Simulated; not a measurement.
# MgS3: one candidate structure, part 2 of 4

Where does MgS3 go from the start given, LaBr3 type (P6_3/m, No. 176)?

DFT PBE, scalar-relativistic, plane waves, PAW. The steps go on from the part before.

**3. A loose first relaxation**

File input.yaml:

```yaml
crystal:
  lattice:
    - [6.7468049631, 0.0, 0.0]
    - [-3.3734024815, 5.8429044924, 0.0]
    - [0.0, 0.0, 3.8219299773]
  atoms:
    - { symbol: Mg, position: [0.3333333333, 0.6666666667, 0.25] }
    - { symbol: Mg, position: [0.6666666667, 0.3333333333, 0.75] }
    - { symbol: S, position: [0.38506, 0.29878, 0.25] }
    - { symbol: S, position: [0.08628, 0.38506, 0.75] }
    - { symbol: S, position: [0.70122, 0.08628, 0.25] }
    - { symbol: S, position: [0.61494, 0.70122, 0.75] }
    - { symbol: S, position: [0.91372, 0.61494, 0.25] }
    - { symbol: S, position: [0.29878, 0.91372, 0.75] }
basis:
  ecutwfc: 420
kpoints:
  mp_grid: { grid: [3, 3, 4] }
hamiltonian:
  xc: pbe
scf:
  occupations: { method: gaussian, width: 0.1 }
  lower_state_search: "off"
output:
  forces: true
  stress: true
  eigenvalues: true
relax:
  adjacent_minimum: "off"
  f_tol: 0.04
  max_steps: 70
  cell: { stress_tol: 0.4 }
```

Run with:

```bash
$ dft run input.yaml --threads 1 --pin off --max-ram 2560MiB --backend cpu --events-out ev --progress --plain --runs-dir out
```

The log of the run:

```text
Warning: RAYON_NUM_THREADS=1 ignored (pool sized by the plan → 1); use --threads N
Engine: dft, x86_64-unknown-linux-gnu
Pseudopotentials: kind: paw
Pseudopotential: Mg, paw, valence charge 10, recommended cutoff 420 eV (normal), Mg.paw
Pseudopotential: S, paw, valence charge 6, recommended cutoff 420 eV (normal), S.paw
Functional definition: PBE
  parameter kappa = 0.804
  parameter beta = 0.06672455060314922
  exchange = pbe_x(kappa = kappa, mu = beta*pi^2/3)
  correlation = pbe_c(beta = beta)
Crystal: 8 atoms, lattice volume = 150.664 Å³
Basis set: ecut = 420 eV, 2929 PW (Γ), exchange–correlation on 96×96×54 points (8 copies of the dense FFT grid, shifted against one another)
Bands: 36, of which v1, the nominal top of the filled ones, is band 28 counted from 1 (27 counted from 0)
Symmetry: 12 space group operations
Space group: P63/m (ITA 176), of the structure as read, at distance tolerance 5.3e-5 Å
k-points: 9 of 36
Non-local potential: Mg, projectors of the file, l = 0: 3, l = 1: 2, l = 2: 1
Non-local potential: S, projectors of the file, l = 0: 2, l = 1: 2, l = 2: 2
PAW form: soft (Blöchl's): semilocal exchange-correlation on the pseudo side does not see the compensation charge
PAW one-centre angular grid: Mg, 110 points (default); XC on 64 Gauss nodes
PAW one-centre angular grid: S, 110 points (default); XC on 64 Gauss nodes
Initial density: superposition of atomic densities (neutral atoms: chi_scale 0, normalization atom), corrected by the library's trained network
Initial wavefunctions: pseudopotential atomic-orbital guess
Functional: x = pbe(κ = 0.804, μ = 0.2195149727645171), c = pbe(β = 0.06672455060314922)
SCF iter   1: F=—  HF=-9258.218533 eV  |F-HF|=—  |Δ(HF+E_count)|=         —  Δρ=3.54e-3  dr2=1.21e-2  ethr=1.77e-3  ⟨swp⟩=11.0  Hψ=1644  notcnv=0
preconditioner: auto → LDOS  [metal: Δε(μ)=0.060 eV  Ē_g=8.710 eV  σ=0.100 eV  W_gap=0.33  n_scr=32 (ndim 8)  ℏωp=19.1 eV  f_vac=0.021  D(μ)=11.41/eV (n_scr^D=124)  β→1.0]
SCF iter   2: F=—  HF=-9258.217839 eV  |F-HF|=—  |Δ(HF+E_count)|=   6.95e-4  Δρ=1.34e-3  dr2=1.81e-3  ethr=2.16e-5  ⟨swp⟩=2.0  Hψ=575  notcnv=0
SCF iter   3: F=—  HF=-9258.217543 eV  |F-HF|=—  |Δ(HF+E_count)|=   2.95e-4  Δρ=2.56e-4  dr2=1.27e-4  ethr=3.23e-6  ⟨swp⟩=2.0  Hψ=491  notcnv=0
SCF iter   4: F=—  HF=-9258.217550 eV  |F-HF|=—  |Δ(HF+E_count)|=   7.07e-6  Δρ=1.19e-4  dr2=2.40e-5  ethr=2.26e-7  ⟨swp⟩=2.0  Hψ=442  notcnv=0
SCF iter   5: F=—  HF=-9258.217590 eV  |F-HF|=—  |Δ(HF+E_count)|=   3.98e-5  Δρ=2.77e-5  dr2=1.46e-6  ethr=4.29e-8  ⟨swp⟩=2.0  Hψ=440  notcnv=0
SCF iter   6: F=-9258.217590 eV  HF=-9258.217590 eV  |F-HF|=2.08e-8  |Δ(HF+E_count)|=   3.18e-7  Δρ=8.06e-6  dr2=9.21e-8  ethr=1.79e-10  ⟨swp⟩=7.9  Hψ=1583  notcnv=0
SCF 1 converged in 6 iterations: F = -9258.217590 eV  dr2 = 9.21e-8
relax step   1: F+E_penalty+E_count = -9258.21759038 eV  Δ(F+E_penalty+E_count) = +0.000e0 eV  max|allowed force component| = 8.893e-1 eV/Å  Δτ_max = 0.0000 Å  P = +0.988 GPa  Ω = 150.664 Å³  (6 SCF iters, dr2 threshold 1.00e-7 eV, accepted)
Crystal: 8 atoms, lattice volume = 145.132 Å³
Basis set: ecut = 420 eV, 2833 PW (Γ), exchange–correlation on 96×96×54 points (8 copies of the dense FFT grid, shifted against one another)
Initial density: handed on by an earlier stage of this run
Initial wavefunctions: those handed on with the density
iter 1 solved again at ethr=1.89e-4 eV; its pass at ethr=3.10e-3 eV (dr2=1.06e-1 eV) is discarded
SCF iter   1: F=—  HF=-9258.948477 eV  |F-HF|=—  |Δ(HF+E_count)|=         —  Δρ=8.45e-3  dr2=1.07e-1  ethr=1.89e-4  ⟨swp⟩=1.0  Hψ=1744  notcnv=0
preconditioner: auto → Kerker (q_TF=auto, 2.328 Å⁻¹)  [metal: Δε(μ)=0.043 eV  Ē_g=8.789 eV  σ=0.100 eV  W_gap=0.24  n_scr=32 (ndim 8)  ℏωp=19.5 eV  f_vac=0.002  D(μ)=6.12/eV (n_scr^D=56)]
SCF iter   2: F=—  HF=-9258.933906 eV  |F-HF|=—  |Δ(HF+E_count)|=   1.46e-2  Δρ=4.68e-3  dr2=3.56e-2  ethr=1.89e-4  ⟨swp⟩=1.0  Hψ=324  notcnv=0
SCF iter   3: F=—  HF=-9258.929166 eV  |F-HF|=—  |Δ(HF+E_count)|=   4.74e-3  Δρ=7.67e-4  dr2=1.81e-3  ethr=6.35e-5  ⟨swp⟩=2.0  Hψ=434  notcnv=0
SCF iter   4: F=—  HF=-9258.929184 eV  |F-HF|=—  |Δ(HF+E_count)|=   1.80e-5  Δρ=2.06e-4  dr2=1.75e-4  ethr=3.23e-6  ⟨swp⟩=2.6  Hψ=485  notcnv=0
SCF iter   5: F=—  HF=-9258.929079 eV  |F-HF|=—  |Δ(HF+E_count)|=   1.05e-4  Δρ=9.46e-5  dr2=3.48e-5  ethr=3.12e-7  ⟨swp⟩=2.3  Hψ=492  notcnv=0
SCF iter   6: F=—  HF=-9258.929095 eV  |F-HF|=—  |Δ(HF+E_count)|=   1.58e-5  Δρ=3.49e-5  dr2=3.82e-6  ethr=6.22e-8  ⟨swp⟩=2.9  Hψ=634  notcnv=0
SCF iter   7: F=-9258.929097 eV  HF=-9258.929097 eV  |F-HF|=8.59e-9  |Δ(HF+E_count)|=   1.80e-6  Δρ=1.13e-5  dr2=2.57e-7  ethr=1.43e-9  ⟨swp⟩=7.2  Hψ=1388  notcnv=0
SCF 2 converged in 7 iterations: F = -9258.929097 eV  dr2 = 2.57e-7
relax step   2: F+E_penalty+E_count = -9258.92909661 eV  Δ(F+E_penalty+E_count) = -7.115e-1 eV  max|allowed force component| = 2.606e-1 eV/Å  Δτ_max = 0.1926 Å  P = +0.067 GPa  Ω = 145.132 Å³  energy of the carried Pulay correction = +1.625e-4 eV  (7 SCF iters, dr2 threshold 8.00e-7 eV, accepted)
Crystal: 8 atoms, lattice volume = 139.321 Å³
Basis set: ecut = 420 eV, 2713 PW (Γ), exchange–correlation on 96×96×54 points (8 copies of the dense FFT grid, shifted against one another)
iter 1 solved again at ethr=1.19e-4 eV; its pass at ethr=3.10e-3 eV (dr2=6.67e-2 eV) is discarded
SCF iter   1: F=—  HF=-9259.159344 eV  |F-HF|=—  |Δ(HF+E_count)|=         —  Δρ=7.29e-3  dr2=6.71e-2  ethr=1.19e-4  ⟨swp⟩=1.0  Hψ=1672  notcnv=0
preconditioner: auto → Resta (q_TF=auto, 2.344 Å⁻¹)  ε∞=5.9  [insulator: Δε(μ)=0.117 eV  Ē_g=8.946 eV  σ=0.100 eV  W_gap=0.54  n_scr=32 (ndim 8)  ℏωp=19.9 eV  f_vac=0.000  D(μ)=2.55/eV (n_scr^D=8)  ε∞_Penn≈5.9]
SCF iter   2: F=—  HF=-9259.147482 eV  |F-HF|=—  |Δ(HF+E_count)|=   1.19e-2  Δρ=3.71e-3  dr2=1.44e-2  ethr=1.19e-4  ⟨swp⟩=2.1  Hψ=449  notcnv=0
SCF iter   3: F=—  HF=-9259.145734 eV  |F-HF|=—  |Δ(HF+E_count)|=   1.75e-3  Δρ=5.52e-4  dr2=3.38e-4  ethr=2.57e-5  ⟨swp⟩=2.0  Hψ=437  notcnv=0
SCF iter   4: F=—  HF=-9259.145787 eV  |F-HF|=—  |Δ(HF+E_count)|=   5.32e-5  Δρ=9.42e-5  dr2=1.28e-5  ethr=6.04e-7  ⟨swp⟩=3.0  Hψ=536  notcnv=0
iter 5 did not close the SCF: its close was put off for the readings that it lacked (scf_convergence_deferred on its scf_iter line)
SCF iter   5: F=-9259.145795 eV  HF=-9259.145795 eV  |F-HF|=1.88e-7  |Δ(HF+E_count)|=   7.88e-6  Δρ=1.78e-5  dr2=3.75e-7  ethr=2.29e-8  ⟨swp⟩=2.0  Hψ=502  notcnv=0
SCF iter   6: F=-9259.145796 eV  HF=-9259.145796 eV  |F-HF|=2.08e-8  |Δ(HF+E_count)|=   2.55e-7  Δρ=5.55e-6  dr2=5.92e-8  ethr=6.70e-10  ⟨swp⟩=3.3  Hψ=1337  notcnv=0
SCF 3 converged in 6 iterations: F = -9259.145796 eV  dr2 = 5.92e-8
relax step   3: F+E_penalty+E_count = -9259.14579557 eV  Δ(F+E_penalty+E_count) = -2.167e-1 eV  max|allowed force component| = 2.374e-1 eV/Å  Δτ_max = 0.1341 Å  P = +1.164 GPa  Ω = 139.321 Å³  energy of the carried Pulay correction = +3.399e-4 eV  (6 SCF iters, dr2 threshold 8.00e-7 eV, accepted)
[... from here on, the SCF cycles and remarks between the steps are left out ...]
relax step   4: F+E_penalty+E_count = -9259.08411419 eV  Δ(F+E_penalty+E_count) = +6.168e-2 eV  max|allowed force component| = 4.444e-1 eV/Å  Δτ_max = 0.1950 Å  P = +3.443 GPa  Ω = 134.671 Å³  energy of the carried Pulay correction = +4.870e-4 eV  (6 SCF iters, dr2 threshold 8.00e-7 eV, rejected (line search))
relax step   5: F+E_penalty+E_count = -9259.19551224 eV  Δ(F+E_penalty+E_count) = -4.972e-2 eV  max|allowed force component| = 9.965e-2 eV/Å  Δτ_max = 0.0625 Å  P = -0.481 GPa  Ω = 141.816 Å³  energy of the carried Pulay correction = +2.628e-4 eV  (8 SCF iters, accepted)
relax step   6: F+E_penalty+E_count = -9259.22120319 eV  Δ(F+E_penalty+E_count) = -2.569e-2 eV  max|allowed force component| = 1.438e-1 eV/Å  Δτ_max = 0.0292 Å  P = +0.007 GPa  Ω = 140.484 Å³  energy of the carried Pulay correction = +3.038e-4 eV  (6 SCF iters, dr2 threshold 8.00e-7 eV, accepted)
relax step   7: F+E_penalty+E_count = -9259.24177822 eV  Δ(F+E_penalty+E_count) = -2.058e-2 eV  max|allowed force component| = 1.250e-1 eV/Å  Δτ_max = 0.0644 Å  P = +0.223 GPa  Ω = 139.820 Å³  energy of the carried Pulay correction = +3.244e-4 eV  (6 SCF iters, dr2 threshold 8.00e-7 eV, accepted)
relax step   8: F+E_penalty+E_count = -9259.26922241 eV  Δ(F+E_penalty+E_count) = -2.744e-2 eV  max|allowed force component| = 6.882e-2 eV/Å  Δτ_max = 0.0426 Å  P = +0.041 GPa  Ω = 139.856 Å³  energy of the carried Pulay correction = +3.233e-4 eV  (6 SCF iters, dr2 threshold 8.00e-7 eV, accepted)
relax step   9: F+E_penalty+E_count = -9259.27566595 eV  Δ(F+E_penalty+E_count) = -6.444e-3 eV  max|allowed force component| = 3.427e-1 eV/Å  Δτ_max = 0.1963 Å  P = +1.325 GPa  Ω = 138.978 Å³  energy of the carried Pulay correction = +3.506e-4 eV  (6 SCF iters, dr2 threshold 7.21e-7 eV, accepted)
relax step  10: F+E_penalty+E_count = -9259.36433886 eV  Δ(F+E_penalty+E_count) = -8.867e-2 eV  max|allowed force component| = 2.159e-1 eV/Å  Δτ_max = 0.1876 Å  P = +0.096 GPa  Ω = 143.551 Å³  energy of the carried Pulay correction = +2.101e-4 eV  (6 SCF iters, dr2 threshold 8.00e-7 eV, accepted)
relax step  11: F+E_penalty+E_count = -9259.41940935 eV  Δ(F+E_penalty+E_count) = -5.507e-2 eV  max|allowed force component| = 1.132e-1 eV/Å  Δτ_max = 0.1945 Å  P = +0.074 GPa  Ω = 146.804 Å³  energy of the carried Pulay correction = +1.127e-4 eV  (6 SCF iters, dr2 threshold 8.00e-7 eV, accepted)
relax step  12: F+E_penalty+E_count = -9259.45056673 eV  Δ(F+E_penalty+E_count) = -3.116e-2 eV  max|allowed force component| = 1.042e-2 eV/Å  Δτ_max = 0.0580 Å  P = -0.101 GPa  Ω = 146.006 Å³  energy of the carried Pulay correction = +1.364e-4 eV  (6 SCF iters, dr2 threshold 8.00e-7 eV, accepted)
relax step  13: F+E_penalty+E_count = -9259.45233395 eV  Δ(F+E_penalty+E_count) = -1.767e-3 eV  max|allowed force component| = 2.237e-3 eV/Å  Δτ_max = 0.0133 Å  P = +0.002 GPa  Ω = 146.011 Å³  energy of the carried Pulay correction = +1.363e-4 eV  (6 SCF iters, dr2 threshold 8.00e-7 eV, accepted)
Basis set: ecut = 420 eV, 2837 PW (Γ), exchange–correlation on 96×96×48 points (8 copies of the dense FFT grid, shifted against one another)
Initial wavefunctions: pseudopotential atomic-orbital guess (no wavefunctions were taken with the density)
iter 1 solved again at ethr=6.28e-7 eV; its pass at ethr=3.10e-3 eV (dr2=3.52e-4 eV) is discarded
SCF iter   1: F=—  HF=-9259.452088 eV  |F-HF|=—  |Δ(HF+E_count)|=         —  Δρ=4.25e-5  dr2=1.43e-7  ethr=6.28e-7  ⟨swp⟩=3.0  Hψ=2157  notcnv=0
eigensolver tolerance schedule: the retry pair's looser diagonalisation over-reported the residual by 2465.47 of it (diagonalisation noise at 1.00 of the residual, at the tolerance the schedule requests for it); recorded, not acted on — ethr = c·dr2/N_el stays at c = 1.0e-1
preconditioner: auto → Kerker (q_TF=auto, 2.326 Å⁻¹)  [metal: Δε(μ)=0.039 eV  Ē_g=8.834 eV  σ=0.100 eV  W_gap=0.22  n_scr=32 (ndim 8)  ℏωp=19.4 eV  f_vac=0.000  D(μ)=6.44/eV (n_scr^D=68)]
SCF iter   2: F=—  HF=-9259.452198 eV  |F-HF|=—  |Δ(HF+E_count)|=   1.10e-4  Δρ=2.21e-5  dr2=4.48e-8  ethr=2.55e-10  ⟨swp⟩=2.7  Hψ=639  notcnv=0
iter 3 did not close the SCF: its close was put off for the readings that it lacked (scf_convergence_deferred on its scf_iter line)
SCF iter   3: F=-9259.452201 eV  HF=-9259.452201 eV  |F-HF|=3.70e-9  |Δ(HF+E_count)|=   3.93e-6  Δρ=1.28e-6  dr2=1.13e-9  ethr=8.01e-11  ⟨swp⟩=2.0  Hψ=575  notcnv=0
iter 4 did not close the SCF: its close was put off for the readings that it lacked (scf_convergence_deferred on its scf_iter line)
SCF iter   4: F=-9259.452201 eV  HF=-9259.452201 eV  |F-HF|=1.31e-10  |Δ(HF+E_count)|=   3.74e-9  Δρ=4.18e-7  dr2=3.84e-10  ethr=2.02e-12  ⟨swp⟩=2.1  Hψ=521  notcnv=0
iter 5 did not close the SCF: its close was put off for the readings that it lacked (scf_convergence_deferred on its scf_iter line)
SCF iter   5: F=-9259.452201 eV  HF=-9259.452201 eV  |F-HF|=1.27e-11  |Δ(HF+E_count)|=  2.07e-10  Δρ=1.43e-7  dr2=9.61e-11  ethr=1.00e-12  ⟨swp⟩=2.0  Hψ=354  notcnv=0
SCF iter   6: F=-9259.452201 eV  HF=-9259.452201 eV  |F-HF|=1.82e-12  |Δ(HF+E_count)|=  2.91e-11  Δρ=9.69e-8  dr2=1.23e-11  ethr=1.00e-12  ⟨swp⟩=2.2  Hψ=890  notcnv=0
SCF 14 converged in 6 iterations: F = -9259.452201 eV  dr2 = 1.23e-11
relax step  14: F+E_penalty+E_count = -9259.45220148 eV  Δ(F+E_penalty+E_count) = +1.325e-4 eV  max|allowed force component| = 2.252e-3 eV/Å  Δτ_max = 0.0000 Å  P = +0.004 GPa  Ω = 146.011 Å³  stress off target by 2.16e-2 GPa  SCF on the basis re-selected at this cell (its energy is not comparable with the rows above)  (6 SCF iters)
basis re-selected at this cell: Δ(F+E_penalty+E_count) = +1.325e-4 eV, ΔP = +0.002 GPa vs the last step (what re-selecting the basis moved, of the pressure what is left beyond the Pulay correction that the steps carried, after the strain that the cell walked since its last selection, with what the two solves' SCF thresholds leave and, on support functions, any second-order correction that the steps lacked; it is no measure of the basis error at this ecutwfc). The dense FFT grid was sized anew with the basis: this SCF ran on 48×48×24 points, the steps before it on 48×48×27, so part of this shift can come from that change (see relax.cell in the input reference). This SCF's stress stands 2.16e-2 GPa from its target on what of the cell is left free (relax.cell.stress_tol is 4.00e-1 GPa) and its largest allowed force component is 2.25e-3 eV/Å (relax.f_tol is 4.00e-2 eV/Å): within both
SCF converged after 6 iterations
Free energy (F): -9259.452201 eV
Harris-Foulkes:  -9259.452201 eV  (|F-HF|=1.82e-12)
Internal energy: -9259.420023 eV  (E = F + TS)
E sigma→0 (E₀):  -9259.436112 eV
Entropy (-TS):   -0.032178 eV (-4.022 meV/atom)
Fermi energy:    7.172458 eV
--- Per-component energies (eV) ---
  E_band       = -652.224406
  E_kinetic    = 781.912699
  E_local      = -3795.169748  (includes V_loc(G=0)·N_el)
  E_nonlocal   = 365.566906
  E_hartree    = 1338.309208
  E_xc         = -636.293496
  E_vxc        = -593.936045  (∫ρ·V_xc dr)
  E_paw        = -4186.578402  (= ΣΔE_a)
  E_vpaw       = -87.216579  (= ΣTr[D̂ρ^β])
  E_aug_tail   = 0.000002  (compensation charges beyond the density's cutoff)
  E_ewald      = -3127.167192
  E_smearing   = -0.032178  (= −TS)
  E_closure    = -0.000000  (closes the sum)
  Σ components = -9259.452201   (vs F -9259.452201, Δ=0.00e0)
--- Forces (eV/Å), atoms counted from 1 ---
  atom   1  Mg     0.00000000     0.00000000     0.00000000
  atom   2  Mg     0.00000000    -0.00000000     0.00000000
  atom   3  S     -0.00225154    -0.00027181     0.00000000
  atom   4  S     -0.00089038    -0.00208579     0.00000000
  atom   5  S      0.00136116    -0.00181398     0.00000000
  atom   6  S      0.00225154     0.00027181     0.00000000
  atom   7  S      0.00089038     0.00208579     0.00000000
  atom   8  S     -0.00136116     0.00181398     0.00000000
  max |Σ_I F_I| component: 2.75e-17 eV/Å
--- Stress (GPa, compression-positive) ---
       -0.004224       0.000000       0.000000
       -0.000000      -0.004224       0.000000
        0.000000       0.000000       0.021570
  P = ⅓ Tr σ = 0.0044 GPa (0.044 kbar)
--- Band table (eV; the first three rows and the last of 9) ---
  k-point 0: bands = ["-68.7144", "-68.7144", "-35.4789", "-35.4789", "-35.4786", "-35.4786", "-35.4464", "-35.4463", "-8.0889", "-6.5721", "-6.5721", "-4.6184", "-4.6184", "-3.8046", "0.7610", "3.0056", "3.3973", "3.6689", "3.6689", "4.3373", "4.3373", "4.5834", "4.7428", "4.7428", "6.3279", "6.3279", "6.8347", "6.8347", "7.4990", "7.4990", "8.0001", "9.5603", "10.8454", "11.3435", "11.6557", "11.6557"]
  k-point 1: bands = ["-68.7143", "-68.7143", "-35.4785", "-35.4785", "-35.4783", "-35.4783", "-35.4493", "-35.4493", "-7.5114", "-6.0963", "-6.0963", "-4.5270", "-4.5270", "-4.2990", "1.2939", "1.6435", "1.7780", "1.7780", "3.3021", "3.3021", "3.6132", "5.5066", "5.5066", "5.6972", "5.8116", "5.8116", "5.8849", "6.8685", "6.8685", "7.8921", "8.7392", "8.7392", "10.1034", "11.6009", "12.6465", "12.6465"]
  k-point 2: bands = ["-68.7142", "-68.7142", "-35.4781", "-35.4781", "-35.4781", "-35.4781", "-35.4523", "-35.4523", "-5.9555", "-5.9555", "-5.0176", "-5.0176", "-5.0176", "-5.0176", "1.3167", "1.3167", "1.3167", "1.3167", "1.7850", "1.7850", "4.3966", "4.3966", "5.3632", "5.3632", "6.1432", "6.1432", "6.1432", "6.1432", "7.8800", "7.8800", "7.8800", "7.8800", "11.6012", "11.6012", "12.6944", "12.6944"]
  k-point 8: bands = ["-68.7142", "-68.7142", "-35.4781", "-35.4781", "-35.4781", "-35.4781", "-35.4523", "-35.4523", "-5.5808", "-5.5808", "-5.4744", "-5.4744", "-5.0493", "-5.0493", "1.1156", "1.1156", "1.6138", "1.6138", "2.9874", "2.9874", "4.1363", "4.1363", "4.3105", "4.3105", "5.4185", "5.4185", "6.3647", "6.3647", "7.4344", "7.4344", "8.1528", "8.1528", "11.2005", "11.2005", "12.7176", "12.7176"]
--- Relaxed structure (13 steps of the walk, 12 accepted, 1 SCFs on fresh bases) ---
  F+E_penalty+E_count = -9259.45220148 eV   max|allowed force component| = 2.252e-3 eV/Å   (the final SCF, on the basis selected at the relaxed cell)
  cell:  # Å, volume = 146.0113 Å³
    - [6.936932248815469, -2.968107079491997e-11, -7.407225325033407e-33]
    - [-3.46846612438203, 6.007559551820551, 3.79867750320796e-35]
    - [-3.8271618267007955e-33, -1.4755322705352463e-33, 3.5036517284888293]
  atoms:
    - { symbol: Mg, position: [0.3333333333333333, 0.6666666666666669, 0.25] }
    - { symbol: Mg, position: [0.6666666666666669, 0.3333333333333334, 0.7500000000000002] }
    - { symbol: S, position: [0.3322814655682415, 0.16580374080073068, 0.25] }
    - { symbol: S, position: [0.16647772476751083, 0.33228146556824156, 0.7500000000000002] }
    - { symbol: S, position: [0.8341962591992693, 0.16647772476751085, 0.25] }
    - { symbol: S, position: [0.6677185344317589, 0.8341962591992697, 0.7500000000000002] }
    - { symbol: S, position: [0.8335222752324893, 0.6677185344317589, 0.25] }
    - { symbol: S, position: [0.16580374080073057, 0.8335222752324893, 0.7500000000000002] }
```

It took 24 s on 1 thread of Intel Xeon 6975P-C (Granite Rapids), shared host; peak memory 0.44 GiB.

Relaxation path:

```
step  energy from step 1 (eV/cell)  largest force component (eV/Å)  pressure (GPa)  volume (Å³)
   1                        0.0000                          0.8893            0.99       150.66
   2                       -0.7115                          0.2606            0.07       145.13
   3                       -0.9282                          0.2374            1.16       139.32
   4                       -0.8665                          0.4444            3.44       134.67
   5                       -0.9779                          0.0997           -0.48       141.82
   6                       -1.0036                          0.1438            0.01       140.48
   7                       -1.0242                          0.1250            0.22       139.82
   8                       -1.0516                          0.0688            0.04       139.86
   9                       -1.0581                          0.3427            1.33       138.98
  10                       -1.1467                          0.2159            0.10       143.55
  11                       -1.2018                          0.1132            0.07       146.80
  12                       -1.2330                          0.0104           -0.10       146.01
  13                       -1.2347                          0.0022            0.00       146.01
  14                       -1.2346                          0.0023            0.00       146.01
```

Step 1 is the start. Step 14 repeats the geometry before it on a plane-wave basis chosen anew for that cell, so its energy need not be comparable with the rows above. Step 4 was tried and not accepted.

|  | before | after | change |
| --- | --- | --- | --- |
| a (Å) | 6.747 | 6.937 | +2.8 % |
| b (Å) | 6.747 | 6.937 | +2.8 % |
| c (Å) | 3.822 | 3.504 | -8.3 % |
| volume (Å³/atom) | 18.83 | 18.25 | -3.1 % |
| shortest distance (Å) | 2.622 | 2.656 | +1.3 % |
| space group (0.01 Å) | P6_3/m | P6_3/mmc | changed |

Forces and stress were held to the start's 12 operations: a distortion of lower symmetry was not tested.

(Part 2 of 4 ends here.)
